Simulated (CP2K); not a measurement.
# CH3NSSi (SMILES N#CS[SiH3]): a chain of runs

Wanted: a structure relaxation (GFN1-xTB), then a short trajectory (GFN1-xTB) of CH3NSSi. 

Program for the calculation: CP2K 2026.2.

4 further runs of the same task are left out: 2 that didn't finish, 2 set aside as unsound or not needed.

### Step 1. The structure to begin with

The species is CH3NSSi (7 atoms), meant as a singlet with charge 0. As SMILES, `N#CS[SiH3]`. The shape is that of a GFN2-xTB optimisation. The run starts from this shape.

Bond lengths: N1–C2 1.146 Å, C2–S3 1.667 Å, S3–Si4 2.182 Å, Si4–H5 1.455 Å, Si4–H6 1.453 Å, Si4–H7 1.455 Å. Angles: N1–C2–S3 179.6°, C2–S3–Si4 96.1°, S3–Si4–H5 106.4°, S3–Si4–H6 100.2°, S3–Si4–H7 106.7°, H5–Si4–H6 114.4°, H5–Si4–H7 113.2°, H6–Si4–H7 114.5°.

### Step 2. A geometry optimisation at GFN1-xTB (run 1)

Input file run.inp:

```
&GLOBAL
  PROJECT run
  RUN_TYPE GEO_OPT
  PRINT_LEVEL LOW
&END

&FORCE_EVAL
  METHOD QUICKSTEP
  &DFT
    CHARGE 0
    MULTIPLICITY 1
    &QS
      METHOD XTB
      EPS_DEFAULT 1.0E-10
      &XTB
        GFN_TYPE 1
        CHECK_ATOMIC_CHARGES F
      &END
    &END
    &POISSON
      PERIODIC NONE
      POISSON_SOLVER ANALYTIC
    &END
    &SCF
      SCF_GUESS ATOMIC
      EPS_SCF 1.0E-06
      MAX_SCF 100
      ADDED_MOS 2
      &DIAGONALIZATION
        ALGORITHM STANDARD
      &END
      &MIXING
        METHOD BROYDEN_MIXING
        ALPHA 0.4
        NBUFFER 8
      &END
      &SMEAR ON
        METHOD FERMI_DIRAC
        ELECTRONIC_TEMPERATURE [K] 300
      &END
    &END
    &PRINT
      &MOMENTS
        PERIODIC F
        REFERENCE COM
        MAX_MOMENT 1
      &END
      &MULLIKEN OFF
      &END
      &HIRSHFELD OFF
      &END
    &END
  &END
  &SUBSYS
    &CELL
      ABC [angstrom] 18.7 20.6 18.9
      PERIODIC NONE
    &END
    &COORD
      N      0.984100    -2.418820     0.756760
      C      0.855860    -1.298290     0.961130
      S      0.678720     0.331750     1.264130
      Si    -0.483810     0.777100    -0.527450
      H     -1.698880    -0.017910    -0.436470
      H     -0.686560     2.205190    -0.352980
      H      0.350580     0.420990    -1.665120
    &END
    &TOPOLOGY
      &CENTER_COORDINATES
      &END
    &END
  &END
&END

&MOTION
  &GEO_OPT
    OPTIMIZER BFGS
    MAX_ITER 100
    MAX_FORCE 4.5E-04
    RMS_FORCE 3.0E-04
  &END
  &PRINT
    &TRAJECTORY
      &EACH
        GEO_OPT 1
      &END
    &END
    &FORCES ON
      &EACH
        GEO_OPT 1
      &END
    &END
    &RESTART OFF
    &END
    &RESTART_HISTORY OFF
    &END
  &END
&END
```

The run is started by

```bash
$ OMP_NUM_THREADS=1 cp2k.psmp -i run.inp -o run.out
```

Output:

```text
CP2K| version string:                                       CP2K version 2026.2
 CP2K| Input file name                                                   run.inp

 GLOBAL| Basis set file name                                           BASIS_SET
 GLOBAL| Potential file name                                           POTENTIAL
 GLOBAL| Coordinate file name                                      __STD_INPUT__
 GLOBAL| Method name                                                        CP2K
 GLOBAL| Project name                                                        run
 GLOBAL| Run type                                                        GEO_OPT
 GLOBAL| FFT library                                                       FFTW3
 GLOBAL| Diagonalization library                                       ScaLAPACK
 GLOBAL| Global print level                                                  LOW
 GLOBAL| Total number of message passing processes                             1
 GLOBAL| Number of threads for this process                                    1
 GLOBAL| CPU model name                                                  UNKNOWN

 GENERATE|  Preliminary Number of Bonds generated:                             0
 GENERATE|  Achieved consistency in connectivity generation.

 TOTAL NUMBERS AND MAXIMUM NUMBERS

  Total number of            - Atomic kinds:                                   5
                             - Atoms:                                          7
                             - Shell sets:                                    16
                             - Shells:                                        16
                             - Primitive Cartesian functions:                108
                             - Cartesian basis functions:                     34
                             - Spherical basis functions:                     32

  Maximum angular momentum of the orbital basis functions:                     2

 SCF PARAMETERS         Density guess:                                    ATOMIC
                        --------------------------------------------------------
                        max_scf:                                             100
                        max_scf_history:                                       0
                        max_diis:                                              4
                        --------------------------------------------------------
                        eps_scf:                                        1.00E-06
                        eps_scf_history:                                0.00E+00
                        eps_diis:                                       1.00E-01
                        eps_eigval:                                     1.00E-05
                        --------------------------------------------------------
                        level_shift [a.u.]:                             0.000000
                        added MOs                                         2    0
                        --------------------------------------------------------
                        Mixing method:                            BROYDEN_MIXING
                                                charge density mixing in g-space
                        --------------------------------------------------------
                        Smear method:                                FERMI_DIRAC
                        Electronic temperature [K]:                        300.0
                        Electronic temperature [a.u.]:                  9.50E-04
                        Accuracy threshold:                             1.00E-10
                        --------------------------------------------------------
                        No outer SCF

 BFGS| Use rational function optimization for step estimation:                NO
 BFGS| Use model Hessian for initial guess:                                  YES
 BFGS| Restart Hessian:                                                       NO
 BFGS| Trust radius:                                                       0.472

 *******************************************************************************
 ***                     STARTING GEOMETRY OPTIMIZATION                      ***
 ***                                   BFGS                                  ***
 *******************************************************************************

 Extrapolation method: initial_guess

 Number of electrons:                                                         22
 Number of occupied orbitals:                                                 11
 Number of molecular orbitals:                                                13

 Number of orbital functions:                                                 32
 Number of independent orbital functions:                                     32

 SCF WAVEFUNCTION OPTIMIZATION

  Step     Update method      Time    Convergence         Total energy    Change
  ------------------------------------------------------------------------------
     1 NoMix/Diag. 0.40E+00    0.0     1.20839854       -12.2945564798 -1.23E+01
     2 Mixing/Diag.0.40E+00    0.0     1.05805087       -11.8190446152  4.76E-01
[... 74 lines left out ...]
  Electronic entropic energy:                                  -0.00000000000000
[... 16 lines left out ...]
 OPT| Total energy [hartree]                                      -12.4803329460
[... 55 lines left out ...]
  Fermi energy:                                                -0.28832363677519
[... 25 lines left out ...]
 OPT| Convergence limit for maximum step size                       0.0030000000
[... 62 lines left out ...]
  *** SCF run converged in    28 steps ***
[... 11 lines left out ...]
  Total energy (extrapolated to T->0):                        -12.48354098325880
[... 26 lines left out ...]
 OPT| Convergence limit for RMS step size                           0.0015000000
[... 66 lines left out ...]
  Repulsive potential energy:                                   0.15593991703288
[... 11 lines left out ...]
 TB_DIPOLE| Ref. Point [Bohr]      19.01420522      19.34817291      19.24415095
[... 27 lines left out ...]
 OPT| Convergence limit for maximum gradient                        0.0004500000
[... 53 lines left out ...]
  DFTB3 3rd order energy:                                       0.00198360790519
[... 11 lines left out ...]
 TB_DIPOLE| Moment [Debye]         -0.62217456       2.07544904      -0.27791339
[... 29 lines left out ...]
 OPT| Convergence limit for RMS gradient                            0.0003000000
[... 51 lines left out ...]
  Electronic entropic energy:                                  -0.00000000000000
[... 16 lines left out ...]
 OPT| Total energy [hartree]                                      -12.4836971323
[... 41 lines left out ...]
  Step     Update method      Time    Convergence         Total energy    Change
[... 39 lines left out ...]
  Total energy:                                               -12.48376289737808
[... 24 lines left out ...]
 OPT| Maximum step size is converged                                          NO
[... 65 lines left out ...]
  Core Hamiltonian energy:                                    -12.65435112099919
[... 11 lines left out ...]
 TB_DIPOLE| Dipole type                                             non-periodic
[... 25 lines left out ...]
 OPT| RMS step size is converged                                              NO
[... 66 lines left out ...]
  Electronic energy:                                            0.01652398966678
[... 11 lines left out ...]
 TB_DIPOLE| Moment [a.u.]          -0.28155762       0.82999275      -0.16735457
[... 27 lines left out ...]
 OPT| Maximum gradient is converged                                           NO
[... 63 lines left out ...]
  Dispersion energy:                                           -0.00253512077451
[... 11 lines left out ...]
 TB_DIPOLE| Derivative [a.u.]       0.00000000       0.00000000       0.00000000
[... 29 lines left out ...]
 OPT| RMS gradient is converged                                               NO
[... 52 lines left out ...]
  Fermi energy:                                                -0.28901378583827
[... 25 lines left out ...]
 OPT| Convergence limit for maximum step size                       0.0030000000
[... 55 lines left out ...]
  *** SCF run converged in    21 steps ***
[... 11 lines left out ...]
  Total energy (extrapolated to T->0):                        -12.48407051580628
[... 26 lines left out ...]
 OPT| Convergence limit for RMS step size                           0.0015000000
[... 54 lines left out ...]
  Repulsive potential energy:                                   0.15687938385783
[... 11 lines left out ...]
 TB_DIPOLE| Ref. Point [Bohr]      19.01815156      19.26767854      19.21912722
[... 27 lines left out ...]
 OPT| Convergence limit for maximum gradient                        0.0004500000
[... 52 lines left out ...]
  DFTB3 3rd order energy:                                       0.00199903528739
[... 11 lines left out ...]
 TB_DIPOLE| Moment [Debye]         -0.76338969       2.11138291      -0.50614449
[... 29 lines left out ...]
 OPT| Convergence limit for RMS gradient                            0.0003000000
[... 55 lines left out ...]
  Electronic entropic energy:                                  -0.00000000000000
[... 16 lines left out ...]
 OPT| Total energy [hartree]                                      -12.4840790263
[... 6 lines left out ...]
 OPT| Used time [s]                                                        0.042
 OPT|
 OPT| Maximum step size                                             0.0009447697
 OPT| Convergence limit for maximum step size                       0.0030000000
 OPT| Maximum step size is converged                                         YES
 OPT|
 OPT| RMS step size                                                 0.0003568218
 OPT| Convergence limit for RMS step size                           0.0015000000
 OPT| RMS step size is converged                                             YES
 OPT|
 OPT| Maximum gradient                                              0.0001505576
 OPT| Convergence limit for maximum gradient                        0.0004500000
 OPT| Maximum gradient is converged                                          YES
 OPT|
 OPT| RMS gradient                                                  0.0000587857
 OPT| Convergence limit for RMS gradient                            0.0003000000
 OPT| RMS gradient is converged                                              YES
 OPT| **************************************************************************
 OPT| Estimated peak process memory after this step [MiB]                    153

 *******************************************************************************
 ***                    GEOMETRY OPTIMIZATION COMPLETED                      ***
 *******************************************************************************

 write_final_structure: Optimization converged, writing XYZ file gladly:
  run-FINAL-1_14.xyz

 write_final_structure: Optimization converged, writing CIF file gladly:
  run-FINAL-1_14.cif

 write_final_structure: Done!

                    Reevaluating energy at the minimum

 Extrapolation method: ASPC

 Number of electrons:                                                         22
 Number of occupied orbitals:                                                 11
 Number of molecular orbitals:                                                13

 Number of orbital functions:                                                 32
 Number of independent orbital functions:                                     32

 SCF WAVEFUNCTION OPTIMIZATION

  Step     Update method      Time    Convergence         Total energy    Change
  ------------------------------------------------------------------------------
     1 NoMix/Diag. 0.40E+00    0.0     0.00428807       -12.4840462983 -1.25E+01
     2 Mixing/Diag.0.40E+00    0.0     0.58025763       -12.4881067359 -4.06E-03
     3 Broy./Diag. 0.40E+00    0.0     0.56156280       -12.5116702735 -2.36E-02
     4 Broy./Diag. 0.40E+00    0.0     0.00466945       -12.4897581125  2.19E-02
     5 Broy./Diag. 0.40E+00    0.0     0.01902101       -12.4871021956  2.66E-03
     6 Broy./Diag. 0.40E+00    0.0     0.00475536       -12.4833525361  3.75E-03
     7 Broy./Diag. 0.40E+00    0.0     0.00300609       -12.4845900061 -1.24E-03
     8 Broy./Diag. 0.40E+00    0.0     0.00105341       -12.4843481251  2.42E-04
     9 Broy./Diag. 0.40E+00    0.0     0.00068944       -12.4841094371  2.39E-04
    10 Broy./Diag. 0.40E+00    0.0     0.00028272       -12.4840186007  9.08E-05
    11 Broy./Diag. 0.40E+00    0.0     0.00019883       -12.4839922844  2.63E-05
    12 Broy./Diag. 0.40E+00    0.0     0.00005316       -12.4840398310 -4.75E-05
    13 Broy./Diag. 0.40E+00    0.0     0.00007582       -12.4840550981 -1.53E-05
    14 Broy./Diag. 0.40E+00    0.0     0.00000369       -12.4840720327 -1.69E-05
    15 Broy./Diag. 0.40E+00    0.0     0.00002061       -12.4840742263 -2.19E-06
    16 Broy./Diag. 0.40E+00    0.0     0.00000473       -12.4840785422 -4.32E-06
    17 Broy./Diag. 0.40E+00    0.0     0.00000523       -12.4840783007  2.41E-07
    18 Broy./Diag. 0.40E+00    0.0     0.00000757       -12.4840791168 -8.16E-07
    19 Broy./Diag. 0.40E+00    0.0     0.00000441       -12.4840789843  1.33E-07
    20 Broy./Diag. 0.40E+00    0.0     0.00001159       -12.4840792479 -2.64E-07
    21 Broy./Diag. 0.40E+00    0.0     0.00000287       -12.4840803304 -1.08E-06
    22 Broy./Diag. 0.40E+00    0.0     0.00000429       -12.4840807062 -3.76E-07
    23 Broy./Diag. 0.40E+00    0.0     0.00000081       -12.4840803067  4.00E-07

  *** SCF run converged in    23 steps ***

  Core Hamiltonian energy:                                    -12.65699336056019
  Repulsive potential energy:                                   0.15681678244380
  Electronic energy:                                            0.01662353798379
  DFTB3 3rd order energy:                                       0.00199845248469
  Dispersion energy:                                           -0.00252571906461
  Correction for halogen bonding:                               0.00000000000000
  Electronic entropic energy:                                  -0.00000000000000
  Fermi energy:                                                -0.28876104197684

  Total energy:                                               -12.48408030671252
  Total energy (extrapolated to T->0):                        -12.48408030671252

 TB_DIPOLE| Dipole type                                             non-periodic
 TB_DIPOLE| Ref. Point [Bohr]      19.01807175      19.26982912      19.21976651
 TB_DIPOLE| Moment [a.u.]          -0.30045833       0.83105598      -0.19920764
 TB_DIPOLE| Moment [Debye]         -0.76368882       2.11233341      -0.50633526
 TB_DIPOLE| Derivative [a.u.]       0.00000000       0.00000000       0.00000000

 ENERGY| Total FORCE_EVAL ( QS ) energy [hartree]            -12.484080306712524

 MEMORY| Estimated peak process memory [MiB]                                 153

 -------------------------------------------------------------------------------
 -                                                                             -
 -                                T I M I N G                                  -
 -                                                                             -
 -------------------------------------------------------------------------------
 SUBROUTINE                       CALLS  ASD         SELF TIME        TOTAL TIME
                                MAXIMUM       AVERAGE  MAXIMUM  AVERAGE  MAXIMUM
 CP2K                                 1  1.0    0.004    0.004    0.800    0.800
 cp_geo_opt                           1  2.0    0.000    0.000    0.718    0.718
 geoopt_bfgs                          1  3.0    0.003    0.003    0.718    0.718
 cp_eval_at                          16  4.0    0.002    0.002    0.708    0.708
 qs_energies                         16  5.9    0.001    0.001    0.681    0.681
 qs_forces                           15  5.0    0.001    0.001    0.670    0.670
 scf_env_do_scf                      16  6.9    0.001    0.001    0.595    0.595
 scf_env_do_scf_inner_loop          449  7.9    0.026    0.026    0.594    0.594
 qs_scf_new_mos                     449  8.9    0.004    0.004    0.447    0.447
 cp_dbcsr_plus_fm_fm_t              480 10.9    0.005    0.005    0.288    0.288
 calculate_dm_sparse                465  9.9    0.002    0.002    0.282    0.282
 dbcsr_multiply_generic             545 11.9    0.014    0.014    0.234    0.234
 make_m2s                          1090 12.9    0.007    0.007    0.117    0.117
 eigensolver                        450  9.9    0.027    0.027    0.101    0.101
 qs_ks_update_qs_env                449  8.9    0.002    0.002    0.082    0.082
 -------------------------------------------------------------------------------

 -------------------------------------------------------------------------------
```

It took 1.1 s on 1 thread of Arm Neoverse V1, shared host.

Step by step:

```
step  energy from the first frame kept (eV)  largest force (eV/Å)
   1                                 0.0000                0.5412
   2                                -0.0081                0.2546
   3                                -0.0106                0.0751
   4                                -0.0114                0.0548
   5                                -0.0124                0.1123
   6                                -0.0141                0.1785
   7                                -0.0164                0.2076
   8                                -0.0188                0.1990
   9                                -0.0209                0.0699
  10                                -0.0219                0.0514
  11                                -0.0225                0.0505
  12                                -0.0227                0.0231
  13                                -0.0227                0.0573
  14                                -0.0227                0.0081
  15                                -0.0228                0.0081
```

After the run. Bond lengths: N1–C2 1.149 Å, C2–S3 1.686 Å, S3–Si4 2.100 Å, Si4–H5 1.452 Å, Si4–H6 1.450 Å, Si4–H7 1.451 Å. Angles: N1–C2–S3 177.4°, C2–S3–Si4 104.7°, S3–Si4–H5 112.8°, S3–Si4–H6 102.1°, S3–Si4–H7 112.8°, H5–Si4–H6 110.3°, H5–Si4–H7 108.4°, H6–Si4–H7 110.3°.

(Continued in part 2 of 2.)
